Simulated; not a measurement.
# C2H5AlO: single point in a Gaussian basis from a Python script

A script is to give a single point in a Gaussian basis; the system is C2H5AlO. SMILES: C=C[O][AlH2].

Program: an electronic-structure code through its Python package. Level of theory: wB97/def2-TZVP. These are calculated values, not measurements.

**1. Starting point**

Bond lengths: C1–C2 1.318 Å, C2–O3 1.400 Å, O3–Al4 1.803 Å, C1–H5 1.091 Å, C1–H6 1.078 Å, C2–H7 1.075 Å, Al4–H8 1.597 Å, Al4–H9 1.669 Å. Angles: C1–C2–O3 119.5°, C1–C2–H7 119.2°, O3–C2–H7 121.3°, C2–C1–H5 119.8°, C2–C1–H6 122.8°, H5–C1–H6 116.4°, C2–O3–Al4 122.2°, O3–Al4–H8 120.7°, O3–Al4–H9 119.8°, H8–Al4–H9 119.2°.

The script holds or builds the structure itself.

**2. The code**

c2h5alo_energy.py reads:

```python
from dataclasses import dataclass

import dft as az


@dataclass(frozen=True)
class Settings:
    basis: str = 'def2-TZVP'


cfg = Settings()

GEOMETRY = '''
C     0.97260    1.69320   -0.11660
C     0.21880    0.66970    0.23360
O     0.05550   -0.40080   -0.65410
Al   -0.81050   -1.91140   -0.18670
H     1.03290    2.56860    0.53090
H     1.39530    1.79630   -1.10330
H    -0.21550    0.65050    1.21720
H    -0.97250   -3.11360   -1.22590
H    -1.58800   -1.99870    1.28770
'''

system = az.Crystal.molecule()
for line in GEOMETRY.strip().splitlines():
    symbol, *xyz = line.split()
    system = system.atom(symbol, [float(v) for v in xyz])

model = (
    system.calculation()
    .basis(gaussian=cfg.basis)
    .functional(az.LibraryFunctional('wB97'))
)
out = model.run(threads=1, backend='cpu')
report = out.report

print(f'E = {report["free_energy_ev"]:.6f} eV = {report["free_energy_ev"] / 27.211386246:.7f} Ha')
print('converged:', report['converged'], ' doubts:', report['published_state_doubts'] or 'none')
```

**3. Running it**

Started as:

```
python c2h5alo_energy.py
```

Log:

```text
E = -10800.113030 eV = -396.8968333 Ha
converged: True  doubts: none
```

Wall time 8.3 s (1 thread of AMD EPYC 7B13 (Zen 3), shared host); peak memory 0.32 GiB.

Lines on the test bed's own set-up are left out of the output.

**4. Size and end state of the run**

The report of the run holds:

| item | value |
| --- | --- |
| SCF cycles in all | 18 |
| orbitals | 160 |
| total energy (eV) | -10800.11303 |

**5. The same input on the command line**

Run from a file, the same calculation prints its log.

input.yaml reads:

```yaml
crystal:
  periodic: [false, false, false]
  atoms:
    - { symbol: C, position_ang: [0.9726, 1.6932, -0.1166] }
    - { symbol: C, position_ang: [0.2188, 0.6697, 0.2336] }
    - { symbol: O, position_ang: [0.0555, -0.4008, -0.6541] }
    - { symbol: Al, position_ang: [-0.8105, -1.9114, -0.1867] }
    - { symbol: H, position_ang: [1.0329, 2.5686, 0.5309] }
    - { symbol: H, position_ang: [1.3953, 1.7963, -1.1033] }
    - { symbol: H, position_ang: [-0.2155, 0.6505, 1.2172] }
    - { symbol: H, position_ang: [-0.9725, -3.1136, -1.2259] }
    - { symbol: H, position_ang: [-1.588, -1.9987, 1.2877] }
basis:
  gaussian: { orbitals: def2-TZVP }
hamiltonian:
  xc: { name: wB97 }
```

Started as:

```
dft run input.yaml --threads 1 --pin off --max-ram 4096MiB --backend cpu --events-out ev --progress --plain --runs-dir out
```

Log, shortened:

```text
Warning: RAYON_NUM_THREADS=1 ignored (pool sized by the plan → 1); use --threads N
[...]
Functional definition: wB97
[...]
      + integral(e_c_pw_opposite_spin*poly(b97_u_opposite, 1, cos1, cos2, cos3, cos4))
990 factors; their error is unknown
355 factors; integrals over basis functions are off by at most 2.4e-5 eV
[...]
mean field -10800.11304274 eV, -396.8968337413 hartree, gradient 2.4e-5 eV, S^2 0.000000; 0 other end points of the search recorded, 0 dependent functions left out
reference -10800.11303026 eV, -396.8968332825 hartree; 19, 19 occupied and 141, 141 virtual orbitals, 990 factors
Total energy: -10800.11303026 eV, -396.8968332825 hartree
```

It took 7.7 s on 1 thread of AMD EPYC 7B13 (Zen 3), shared host; peak memory 0.27 GiB.

Script and command line differ by 0.000 meV in the energy.

**6. Summary of results**

```
    quantity           value
total energy  -10800.1130 eV
```

The run converged in 18 cycles with 160 orbitals. The geometry is a force-field or estimated start, not a minimum of this method, and the basis set is short of its limit.
